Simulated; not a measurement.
# PdRuPt3: what a guessed cell relaxes into, part 2 of 2

Aim: relax a trial structure of PdRuPt3 and see where it ends.

DFT PBE, scalar-relativistic, plane waves, PAW. Earlier steps stand in the parts before.

## (4) Spin check on a coarse mesh

The input, input.yaml:

```yaml
crystal:
  lattice:
    - [4.7373936626, 0.0, 0.0]
    - [0.0, 4.7373936626, 0.0]
    - [0.0, 0.0, 4.7373936626]
  atoms:
    - { symbol: Ru, position: [0.5, 0.5, 0.5], spin: 1.0 }
    - { symbol: Pd, position: [0.0, 0.0, 0.0], spin: 1.0 }
    - { symbol: Pt, position: [0.5, 0.0, 0.0] }
    - { symbol: Pt, position: [0.0, 0.5, 0.0] }
    - { symbol: Pt, position: [0.0, 0.0, 0.5] }
basis:
  ecutwfc: 420
kpoints:
  mp_grid: { grid: [4, 4, 4] }
hamiltonian:
  xc: pbe
scf:
  occupations: { method: gaussian, width: 0.1 }
  lower_state_search: "off"
output:
  forces: true
  stress: true
  eigenvalues: true
  populations: true
magnetization:
  spin_polarized: true
```

Started as:

```sh
$ dft run input.yaml --threads 1 --pin off --max-ram 2560MiB --backend cpu --events-out ev --progress --plain --runs-dir out
```

Output, cut to the lines that bear on the results:

```text
[...]
SCF converged after 28 iterations
Magnetization: 3.6574 μB (45.8287 up, 42.1713 down)
Absolute magnetization: 3.7946 μB (∫|ρ↑−ρ↓|, with the PAW one-centre terms)
Spin contamination: 0.1390 ħ² per cell (⟨S²⟩ above its minimum at these occupations)
Per-site moments (μB) at R_I (Å): [(2.7730498376823403, 1.381810313389537), (0.17833326603802505, 0.9770874429112499), (0.21668511887233066, 0.9770874429112499), (0.21668511887233044, 0.9770874429112499), (0.216685118872331, 0.9770874429112499)]
Free energy (F): -50411.396727 eV
[...]
E sigma→0 (E₀):  -50411.375097 eV
Entropy (-TS):   -0.043260 eV (-8.652 meV/atom)
Fermi energy:    14.087956 eV
[...]
--- Forces (eV/Å), atoms counted from 1 ---
  atom   1  Ru     0.00000000     0.00000000     0.00000000
  atom   2  Pd    -0.00000000    -0.00000000    -0.00000000
  atom   3  Pt     0.00000000    -0.00000000     0.00000000
  atom   4  Pt     0.00000000     0.00000000     0.00000000
  atom   5  Pt     0.00000000     0.00000000     0.00000000
[...]
--- Stress (GPa, compression-positive) ---
        2.929317       0.000000      -0.000000
        0.000000       2.929317       0.000000
        0.000000       0.000000       2.929317
  P = ⅓ Tr σ = 2.9293 GPa (29.293 kbar)
--- Band table (eV; the first three rows and the last of 20) ---
[...]
--- Löwdin populations: 5 sites ---
  site symbol       q [e]    m [muB]
     0     Ru     15.6891     2.8190
     1     Pd     17.0601     0.1808
     2     Pt     18.1944     0.2276
     3     Pt     18.1944     0.2276
     4     Pt     18.1944     0.2276
  spilling = 0.007585 (of n_electrons = 88.000000)
```

Wall time 22 s (1 thread of Intel Xeon at 2.50GHz (Skylake/Cascade Lake), shared host); peak memory 0.44 GiB.

By site:

```tsv
atom	moment in the atom's sphere (μB)	Löwdin electrons
Ru1	2.77	15.69
Pd2	0.18	17.06
Pt3	0.22	18.19
Pt4	0.22	18.19
Pt5	0.22	18.19
```

The Löwdin counts miss 0.67 of the 88 electrons, which the atomic orbitals do not span, so they are no charges.

The same cell is solved with trial moments on Pd and Ru. The largest site moment that stays is 2.77 μB and the cell's total 3.66 μB. The workflow keeps spin only above 0.25 μB on a site, so spin is kept from here on.

## (5) Final relaxation

The end of the coarse run is made exact in the group found at a tolerance of 0.06 Å and reduced to its primitive cell.

The input, input.yaml:

```yaml
crystal:
  lattice:
    - [4.7373936626, 0.0, 0.0]
    - [0.0, 4.7373936626, 0.0]
    - [0.0, 0.0, 4.7373936626]
  atoms:
    - { symbol: Ru, position: [0.5, 0.5, 0.5], spin: 3.05 }
    - { symbol: Pd, position: [0.0, 0.0, 0.0], spin: 0.2 }
    - { symbol: Pt, position: [0.5, 0.0, 0.0], spin: 0.24 }
    - { symbol: Pt, position: [0.0, 0.5, 0.0], spin: 0.24 }
    - { symbol: Pt, position: [0.0, 0.0, 0.5], spin: 0.24 }
basis:
  ecutwfc: 420
kpoints:
  mp_grid: { grid: [8, 8, 8] }
hamiltonian:
  xc: pbe
scf:
  occupations: { method: gaussian, width: 0.1 }
output:
  forces: true
  stress: true
  eigenvalues: true
  populations: true
  write_density: true
  write_potential: true
  elf: true
  volumetric_format: npy
magnetization:
  spin_polarized: true
relax:
  adjacent_minimum: "off"
  f_tol: 0.01
  max_steps: 80
  cell: { stress_tol: 0.05 }
```

Started as:

```sh
$ dft run input.yaml --threads 1 --pin off --max-ram 2560MiB --backend cpu --events-out ev --progress --plain --runs-dir out
```

Output:

```text
Warning: RAYON_NUM_THREADS=1 ignored (pool sized by the plan → 1); use --threads N
Engine: dft, x86_64-unknown-linux-gnu
Pseudopotentials: kind: paw
Pseudopotential: Ru, paw, valence charge 16, recommended cutoff 420 eV (normal), Ru.paw
Pseudopotential: Pd, paw, valence charge 18, recommended cutoff 420 eV (normal), Pd.paw
Pseudopotential: Pt, paw, valence charge 18, recommended cutoff 420 eV (normal), Pt.paw
Functional definition: PBE
  parameter kappa = 0.804
  parameter beta = 0.06672455060314922
  exchange = pbe_x(kappa = kappa, mu = beta*pi^2/3)
  correlation = pbe_c(beta = beta)
Crystal: 5 atoms, lattice volume = 106.321 Å³
Basis set: ecut = 420 eV, 2103 PW (Γ), exchange–correlation on 64×64×64 points (8 copies of the dense FFT grid, shifted against one another)
Bands: 56, of which v1, the nominal top of the filled ones, is band 44 counted from 1 (43 counted from 0)
Symmetry: 48 space group operations
Space group: Pm-3m (ITA 221), of the structure as read, at distance tolerance 4.7e-5 Å
Magnetic group: BNS 221.92 (UNI 1594), of the structure as read, at distance tolerance 4.7e-5 Å
k-points: 35 of 512
Non-local potential: Ru, projectors of the file, l = 0: 3, l = 1: 2, l = 2: 2, l = 3: 1
Non-local potential: Pd, projectors of the file, l = 0: 2, l = 1: 2, l = 2: 2, l = 3: 1
Non-local potential: Pt, projectors of the file, l = 0: 3, l = 1: 2, l = 2: 2, l = 3: 1
PAW form: soft (Blöchl's): semilocal exchange-correlation on the pseudo side does not see the compensation charge
PAW one-centre angular grid: Ru, 590 points (default); XC on 64 Gauss nodes
PAW one-centre angular grid: Pd, 590 points (default); XC on 64 Gauss nodes
PAW one-centre angular grid: Pt, 590 points (default); XC on 64 Gauss nodes
Initial density: superposition of atomic densities (chi_scale 0.1, normalization cell)
Starting moments: Σ|m| = 3.97 μB on 5 of 5 sites
Initial wavefunctions: pseudopotential atomic-orbital guess
Functional: x = pbe(κ = 0.804, μ = 0.2195149727645171), c = pbe(β = 0.06672455060314922)
SCF iter   1: F=—  HF=-50416.148226 eV  |F-HF|=—  |Δ(HF+E_count)|=         —  Δρ=8.60e-2 (↑8.09e-2 ↓8.60e-2)  dr2=5.15e1  dr2_m=5.06e-2  M=3.194 μB ∫|m|=3.253 μB  β_m=0.30  ethr=3.10e-3  ⟨swp⟩=5.8  Hψ=13039  notcnv=0  defer=67
Mixer restart at iter 1: flushing history
preconditioner: auto → Kerker (q_TF=auto, 2.644 Å⁻¹)  [metal: Δε(μ)=0.004 eV  Ē_g=7.091 eV  σ=0.100 eV  W_gap=0.02  n_scr=26 (ndim 8)  ℏωp=24.9 eV  f_vac=0.003  D(μ)=9.89/eV (n_scr^D=122)]
spin=Collinear: Kerker preconditioning applied to the charge; magnetization (m = ρ↑ − ρ↓) channel mixes plain (no charge-response kernel on spin).
SCF iter   2: F=—  HF=-50411.398734 eV  |F-HF|=—  |Δ(HF+E_count)|=    4.75e0  Δρ=2.88e-2 (↑2.44e-2 ↓2.88e-2)  dr2=2.59e0  dr2_m=3.51e-2  M=3.540 μB ∫|m|=3.584 μB  β_m=0.29  ethr=3.10e-3  ⟨swp⟩=3.0  Hψ=8267  notcnv=0  defer=286
SCF iter   3: F=—  HF=-50411.397846 eV  |F-HF|=—  |Δ(HF+E_count)|=   8.87e-4  Δρ=1.90e-2 (↑1.63e-2 ↓1.90e-2)  dr2=1.13e0  dr2_m=2.30e-2  M=3.539 μB ∫|m|=3.603 μB  β_m=0.64  ethr=2.94e-3  ⟨swp⟩=2.0  Hψ=4973  notcnv=0  defer=288
SCF iter   4: F=—  HF=-50411.361100 eV  |F-HF|=—  |Δ(HF+E_count)|=   3.67e-2  Δρ=5.53e-3 (↑4.87e-3 ↓5.53e-3)  dr2=1.28e-1  dr2_m=2.59e-3  M=3.547 μB ∫|m|=3.683 μB  β_m=0.82  ethr=1.28e-3  ⟨swp⟩=2.1  Hψ=5920  notcnv=0  defer=292
SCF iter   5: F=—  HF=-50411.365735 eV  |F-HF|=—  |Δ(HF+E_count)|=         —  Δρ=2.79e-3 (↑8.79e-4 ↓2.79e-3)  dr2=1.57e-2  dr2_m=1.92e-3  M=3.579 μB ∫|m|=3.721 μB  β_m=0.82  ethr=1.46e-4  ⟨swp⟩=1.9  Hψ=4785  notcnv=0  defer=285
Mixer restart at iter 5: flushing history
SCF iter   6: F=—  HF=-50411.369243 eV  |F-HF|=—  |Δ(HF+E_count)|=   3.51e-3  Δρ=1.12e-3 (↑8.34e-4 ↓1.12e-3)  dr2=2.94e-3  dr2_m=2.65e-4  M=3.593 μB ∫|m|=3.734 μB  β_m=0.90  ethr=1.78e-5  ⟨swp⟩=2.0  Hψ=6668  notcnv=0  defer=285
SCF iter   7: F=—  HF=-50411.369941 eV  |F-HF|=—  |Δ(HF+E_count)|=   6.98e-4  Δρ=4.89e-4 (↑3.12e-4 ↓4.89e-4)  dr2=3.87e-4  dr2_m=4.05e-5  M=3.601 μB ∫|m|=3.742 μB  β_m=0.90  ethr=3.34e-6  ⟨swp⟩=2.0  Hψ=6765  notcnv=0  defer=285
SCF iter   8: F=—  HF=-50411.370110 eV  |F-HF|=—  |Δ(HF+E_count)|=   1.69e-4  Δρ=3.61e-4 (↑1.28e-4 ↓3.61e-4)  dr2=2.06e-4  dr2_m=3.53e-5  M=3.603 μB ∫|m|=3.745 μB  β_m=0.95  ethr=4.40e-7  ⟨swp⟩=2.0  Hψ=6025  notcnv=0  defer=285
SCF iter   9: F=—  HF=-50411.370176 eV  |F-HF|=—  |Δ(HF+E_count)|=   6.57e-5  Δρ=1.28e-4 (↑4.86e-5 ↓1.28e-4)  dr2=1.69e-5  dr2_m=3.32e-6  M=3.600 μB ∫|m|=3.742 μB  β_m=0.98  ethr=2.34e-7  ⟨swp⟩=2.1  Hψ=5000  notcnv=0  defer=285
SCF iter  10: F=—  HF=-50411.369585 eV  |F-HF|=—  |Δ(HF+E_count)|=   5.91e-4  Δρ=5.32e-5 (↑2.12e-5 ↓5.32e-5)  dr2=3.82e-6  dr2_m=8.66e-7  M=3.598 μB ∫|m|=3.740 μB  β_m=0.99  ethr=1.92e-8  ⟨swp⟩=2.0  Hψ=6665  notcnv=0  defer=285
SCF iter  11: F=—  HF=-50411.369587 eV  |F-HF|=—  |Δ(HF+E_count)|=   1.65e-6  Δρ=2.05e-5 (↑9.00e-6 ↓2.05e-5)  dr2=8.94e-7  dr2_m=1.07e-7  M=3.598 μB ∫|m|=3.740 μB  β_m=0.99  ethr=4.34e-9  ⟨swp⟩=2.0  Hψ=5696  notcnv=0  defer=285
SCF iter  12: F=—  HF=-50411.369587 eV  |F-HF|=—  |Δ(HF+E_count)|=   1.16e-7  Δρ=5.18e-6 (↑2.46e-6 ↓5.18e-6)  dr2=5.33e-8  dr2_m=7.71e-9  M=3.598 μB ∫|m|=3.740 μB  β_m=1.00  ethr=1.02e-9  ⟨swp⟩=2.0  Hψ=5765  notcnv=0  defer=285
SCF iter  13: F=-50411.369587 eV  HF=-50411.369587 eV  |F-HF|=7.48e-8  |Δ(HF+E_count)|=   1.77e-8  Δρ=4.63e-6 (↑1.88e-6 ↓4.63e-6)  dr2=8.06e-8  dr2_m=2.62e-9  M=3.598 μB ∫|m|=3.740 μB  ethr=6.06e-11  ⟨swp⟩=11.3  Hψ=25123  notcnv=0
SCF 1 converged in 13 iterations: F = -50411.369587 eV  dr2 = 8.06e-8
relax step   1: F+E_penalty+E_count = -50411.36958684 eV  Δ(F+E_penalty+E_count) = +0.000e0 eV  max|allowed force component| = 2.798e-29 eV/Å  Δτ_max = 0.0000 Å  P = +2.891 GPa  Ω = 106.321 Å³  (13 SCF iters, dr2 threshold 1.00e-7 eV, accepted)
[... 23 lines left out ...]
relax step   2: F+E_penalty+E_count = -50411.39087796 eV  Δ(F+E_penalty+E_count) = -2.129e-2 eV  max|allowed force component| = 1.146e-29 eV/Å  Δτ_max = 0.0000 Å  P = -0.786 GPa  Ω = 109.988 Å³  energy of the carried Pulay correction = -1.321e-3 eV  (11 SCF iters, dr2 threshold 5.00e-7 eV, accepted)
[... 12 lines left out ...]
relax step   3: F+E_penalty+E_count = -50411.39326342 eV  Δ(F+E_penalty+E_count) = -2.385e-3 eV  max|allowed force component| = 1.583e-29 eV/Å  Δτ_max = 0.0000 Å  P = -0.044 GPa  Ω = 109.183 Å³  energy of the carried Pulay correction = -1.035e-3 eV  (8 SCF iters, dr2 threshold 5.00e-7 eV, accepted)
[... 15 lines left out ...]
relax step   4: F+E_penalty+E_count = -50411.39422142 eV  Δ(F+E_penalty+E_count) = -9.580e-4 eV  max|allowed force component| = 1.607e-29 eV/Å  Δτ_max = 0.0000 Å  P = -0.053 GPa  Ω = 109.183 Å³  stress off target by 5.26e-2 GPa  SCF on the basis re-selected at this cell (its energy is not comparable with the rows above)  (11 SCF iters)
[... 14 lines left out ...]
relax step   5: F+E_penalty+E_count = -50411.39425045 eV  Δ(F+E_penalty+E_count) = -2.902e-5 eV  max|allowed force component| = 8.467e-30 eV/Å  Δτ_max = 0.0000 Å  P = +0.001 GPa  Ω = 109.126 Å³  energy of the carried Pulay correction = +1.987e-5 eV  (9 SCF iters, dr2 threshold 6.92e-9 eV, accepted)
[... 13 lines left out ...]
relax step   6: F+E_penalty+E_count = -50411.39420709 eV  Δ(F+E_penalty+E_count) = +4.336e-5 eV  max|allowed force component| = 1.851e-29 eV/Å  Δτ_max = 0.0000 Å  P = +0.002 GPa  Ω = 109.126 Å³  stress off target by 1.53e-3 GPa  SCF on the basis re-selected at this cell (its energy is not comparable with the rows above)  (10 SCF iters)
basis re-selected at this cell: Δ(F+E_penalty+E_count) = +4.336e-5 eV, ΔP = +0.001 GPa vs the last step (what re-selecting the basis moved, of the pressure what is left beyond the Pulay correction that the steps carried, after the strain that the cell walked since its last selection, with what the two solves' SCF thresholds leave and, on support functions, any second-order correction that the steps lacked; it is no measure of the basis error at this ecutwfc). This SCF's stress stands 1.53e-3 GPa from its target on what of the cell is left free (relax.cell.stress_tol is 5.00e-2 GPa) and its largest allowed force component is 1.85e-29 eV/Å (relax.f_tol is 1.00e-2 eV/Å): within both
SCF converged after 10 iterations
Magnetization: 3.6664 μB (45.8332 up, 42.1668 down)
Absolute magnetization: 3.8114 μB (∫|ρ↑−ρ↓|, with the PAW one-centre terms)
Spin contamination: 0.1860 ħ² per cell (⟨S²⟩ above its minimum at these occupations)
Per-site moments (μB) at R_I (Å): [(2.7535085053211827, 1.393859098176268), (0.2078950977360111, 0.9856072203390048), (0.21742515755030384, 0.9856072203390048), (0.217425157550304, 0.9856072203390048), (0.2174251575503038, 0.9856072203390048)]
Free energy (F): -50411.394207 eV
Harris-Foulkes:  -50411.394207 eV  (|F-HF|=1.46e-11)
Internal energy: -50411.346406 eV  (E = F + TS)
E sigma→0 (E₀):  -50411.370307 eV
Entropy (-TS):   -0.047801 eV (-9.560 meV/atom)
Fermi energy:    13.540228 eV
--- Per-component energies (eV) ---
  E_band       = -1317.386775
  E_kinetic    = 2935.303636
  E_local      = -11288.903036  (includes V_loc(G=0)·N_el)
  E_nonlocal   = 1172.181491
  E_hartree    = 4316.750202
  E_xc         = -1133.905459
  E_vxc        = -1344.398630  (∫ρ·V_xc dr)
  E_paw        = -35578.598112  (= ΣΔE_a)
  E_vpaw       = -1425.071255  (= ΣTr[D̂ρ^β])
  E_aug_tail   = 0.000600  (compensation charges beyond the density's cutoff)
  E_ewald      = -10834.175727
  E_smearing   = -0.047801  (= −TS)
  E_closure    = -0.000000  (closes the sum)
  Σ components = -50411.394207   (vs F -50411.394207, Δ=0.00e0)
--- Forces (eV/Å), atoms counted from 1 ---
  atom   1  Ru    -0.00000000     0.00000000     0.00000000
  atom   2  Pd    -0.00000000     0.00000000     0.00000000
  atom   3  Pt    -0.00000000     0.00000000    -0.00000000
  atom   4  Pt     0.00000000     0.00000000     0.00000000
  atom   5  Pt    -0.00000000    -0.00000000    -0.00000000
  max |Σ_I F_I| component: 2.31e-29 eV/Å
--- Stress (GPa, compression-positive) ---
        0.001526      -0.000000      -0.000000
       -0.000000       0.001526      -0.000000
       -0.000000      -0.000000       0.001526
  P = ⅓ Tr σ = 0.0015 GPa (0.015 kbar)
--- Band table (eV; the first three rows and the last of 70) ---
  k-point 0 ↑: bands = ["-83.9489", "-83.9471", "-83.9471", "-71.4789", "-59.9177", "-38.6815", "-38.6815", "-38.6815", "-38.0738", "-38.0738", "-38.0738", "-38.0684", "-38.0684", "-38.0684", "-37.0732", "-37.0732", "-37.0732", "-29.9446", "-29.9446", "-29.9446", "6.5520", "7.2547", "7.2547", "8.0118", "8.0118", "8.0118", "9.3543", "10.0446", "10.0446", "10.9851", "10.9851", "10.9851", "12.2524", "12.2524", "12.6683", "12.6683", "12.6683", "12.9237", "12.9237", "12.9237", "12.9334", "13.5706", "13.5706", "13.5706", "14.2720", "14.2720", "14.9151", "14.9151", "14.9151", "18.3287", "19.1072", "19.1072", "21.2926", "21.2926", "21.2926", "21.7063"]
[... 3 lines left out ...]
--- Relaxed structure (4 steps of the walk, 4 accepted, 2 SCFs on fresh bases) ---
  F+E_penalty+E_count = -50411.39420709 eV   max|allowed force component| = 1.851e-29 eV/Å   (the final SCF, on the basis selected at the relaxed cell)
  cell:  # Å, volume = 109.1264 Å³
    - [4.778701674370932, 5.135813185032629e-34, -4.49383653690355e-34]
    - [2.5679065925163143e-34, 4.778701674370932, 6.419766481290786e-35]
    - [-8.9876730738071e-34, 6.419766481290786e-35, 4.778701674370932]
  atoms:
    - { symbol: Ru, position: [0.5, 0.5, 0.5] }
    - { symbol: Pd, position: [-1.884472433404834e-36, -9.078287143721964e-37, 4.234769513090736e-38] }
    - { symbol: Pt, position: [0.5, -2.1173847535408037e-38, -6.352154270174872e-38] }
    - { symbol: Pt, position: [-7.199108173141237e-37, 0.5, 4.2347695133988205e-38] }
    - { symbol: Pt, position: [-6.140415794306124e-37, 2.8320021121942987e-37, 0.5] }
--- Löwdin populations: 5 sites ---
  site symbol       q [e]    m [muB]
     0     Ru     15.6924     2.8044
     1     Pd     17.0702     0.2004
     2     Pt     18.1897     0.2278
     3     Pt     18.1897     0.2278
     4     Pt     18.1897     0.2278
  spilling = 0.007595 (of n_electrons = 88.000000)
```

Wall time 5.8 min (1 thread of Intel Xeon at 2.50GHz (Skylake/Cascade Lake), shared host); peak memory 0.65 GiB.

Step by step:

| step | E - E(step 1) (eV/cell) | largest force component (eV/Å) | pressure (GPa) | volume (Å³) |
| --- | --- | --- | --- | --- |
| 1 | 0.0000 | 0.0000 | 2.89 | 106.32 |
| 2 | -0.0213 | 0.0000 | -0.79 | 109.99 |
| 3 | -0.0237 | 0.0000 | -0.04 | 109.18 |
| 4 | -0.0246 | 0.0000 | -0.05 | 109.18 |
| 5 | -0.0247 | 0.0000 | 0.00 | 109.13 |
| 6 | -0.0246 | 0.0000 | 0.00 | 109.13 |

Step 1 is the start. Steps 4, 6 each repeat the geometry before them on a plane-wave basis chosen anew, so the energy can jump there without any move.

|  | before | after | change |
| --- | --- | --- | --- |
| a (Å) | 4.737 | 4.779 | +0.9 % |
| b (Å) | 4.737 | 4.779 | +0.9 % |
| c (Å) | 4.737 | 4.779 | +0.9 % |
| volume (Å³/atom) | 21.26 | 21.83 | +2.6 % |
| shortest distance (Å) | 2.369 | 2.389 | +0.9 % |
| space group (0.01 Å) | Pm-3m | Pm-3m | same |

The run keeps the 48 symmetry operations of the start, so it could not have lowered the symmetry.

By site:

```tsv
atom	moment in the atom's sphere (μB)	Löwdin electrons
Ru1	2.75	15.69
Pd2	0.21	17.07
Pt3	0.22	18.19
Pt4	0.22	18.19
Pt5	0.22	18.19
```

The Löwdin counts miss 0.67 of the 88 electrons, which the atomic orbitals do not span, so they are no charges.

Density in a lattice plane of the grid's cell (edges 4.78 and 4.78 Å, at 0.000 of the third edge), which holds Pd and Pt.

Ten even steps from ' ' (0.04 e/Å³) to '@' (14.04 e/Å³):
```
@@%%**--..      ..--++######++--..      ..--**%%
++++--..          ..--==++==--..          ..--++
::::..              ..::::::..              ..::
                                                
                                                
                                                
::::..                                      ..::
++==--..                                  ..--==
####++--..                              ..--++##
%%##**--..                              ..--**##
####++--..                              ..--++##
++==--..                                  ..--==
::::..                                      ..::
                                                
                                                
                                                
::::..              ..::::::..              ..::
++++--..          ..--==++==--..          ..--++
@@%%**--..      ..--++######++--..      ..--**%%
@@@@##--..      ..--**##%%##**--..      ..--##@@
```
Columns run along the first of these edges and rows up along the second, over one cell in 24 and 20 even steps from the bottom left corner. Atoms in the plane (fractional): Pd at (1.00, 0.00), Pt at (0.50, 1.00), Pt at (1.00, 0.50).

ELF in the same plane.

Ten even steps from ' ' (0.07) to '@' (0.68):
```
==++##**==--::--++%%@@@@@@@@@@%%++--::--==**##++
****##**==::::--==##%%@@@@@@%%##==--::::==**##**
++++++==::::::----++##########++----::::::==++++
------::::::::::----==++++++==----::::::::::----
----::::::::::::::::----------::::::::::::::::--
====------::::......::::::::::......::::------==
******++==--::......................::--==++****
@@@@%%##++--::::..              ..::::--++##%%@@
@@@@@@%%**==--::..              ..::--==**%%@@@@
@@@@@@@@##==--::..              ..::--==##@@@@@@
@@@@@@%%**==--::..              ..::--==**%%@@@@
@@@@%%##++--::::..              ..::::--++##%%@@
******++==--::......................::--==++****
====------::::......::::::::::......::::------==
----::::::::::::::::----------::::::::::::::::--
------::::::::::----==++++++==----::::::::::----
++++++==::::::----++##########++----::::::==++++
****##**==::::--==##%%@@@@@@%%##==--::::==**##**
==++##**==--::--++%%@@@@@@@@@@%%++--::--==**##++
::==****++------++%%@@@@@@@@@@%%++------++****==
```
Columns run along the first of these edges and rows up along the second, over one cell in 24 and 20 even steps from the bottom left corner. Atoms in the plane (fractional): Pd at (1.00, 0.00), Pt at (0.50, 1.00), Pt at (1.00, 0.50).

Both are smooth fields of the valence electrons: close to the nuclei they are not physical.

Spin density (up less down) in a lattice plane of the grid's cell (edges 4.78 and 4.78 Å, at 0.000 of the third edge), which holds Pd and Pt.

Values in e/Å³, 12 rows by 12 columns:
```
0.06 0.11 0.02 0.00 0.02 0.09 0.08 0.09 0.02 0.00 0.02 0.11
0.01 0.02 0.00 0.00 0.01 0.03 0.03 0.03 0.01 0.00 0.00 0.02
0.00 0.00 0.00 0.00 0.00 0.00 0.00 0.00 0.00 0.00 0.00 0.00
0.01 0.02 0.01 0.00 0.00 0.00 0.00 0.00 0.00 0.00 0.01 0.02
0.01 0.09 0.03 0.00 0.00 0.00 0.00 0.00 0.00 0.00 0.03 0.09
0.08 0.08 0.03 0.00 0.00 0.00 0.00 0.00 0.00 0.00 0.03 0.08
0.01 0.09 0.03 0.00 0.00 0.00 0.00 0.00 0.00 0.00 0.03 0.09
0.01 0.02 0.01 0.00 0.00 0.00 0.00 0.00 0.00 0.00 0.01 0.02
0.00 0.00 0.00 0.00 0.00 0.00 0.00 0.00 0.00 0.00 0.00 0.00
0.01 0.02 0.00 0.00 0.01 0.03 0.03 0.03 0.01 0.00 0.00 0.02
0.06 0.11 0.02 0.00 0.02 0.09 0.08 0.09 0.02 0.00 0.02 0.11
0.17 0.06 0.01 0.00 0.01 0.01 0.08 0.01 0.01 0.00 0.01 0.06
```
Columns run along the first of these edges and rows up along the second, over one cell in 12 and 12 even steps from the bottom left corner. Atoms in the plane (fractional): Pd at (1.00, 0.00), Pt at (0.50, 1.00), Pt at (1.00, 0.50).

## (6) What came out

What follows sums up all 2 parts. Changes of volume or cell count from the first structure of part 1.

| quantity | value |
| --- | --- |
| symmetry at the end (tolerance 0.05 Å) | space group Pm-3m (No. 221) |
| conventional cell | a = 4.779 Å, b = 4.779 Å, c = 4.779 Å, α = 90.00°, β = 90.00°, γ = 90.00° |
| volume | 21.83 Å³/atom |
| energy over the elements | +1.84 eV/atom |
| gap on the mesh | none (metal) |
| total moment | 3.67 μB/cell |

In words: The space group Pm-3m (No. 221) is kept, and the volume per atom grows by 76.2 % from the first guess. The formation energy is positive, so the separate elements lie lower. No finished test with a distortion of lower symmetry is shown, so the end may be a saddle point. The runs treat Pt without spin-orbit coupling. Other magnetic orders were not searched.
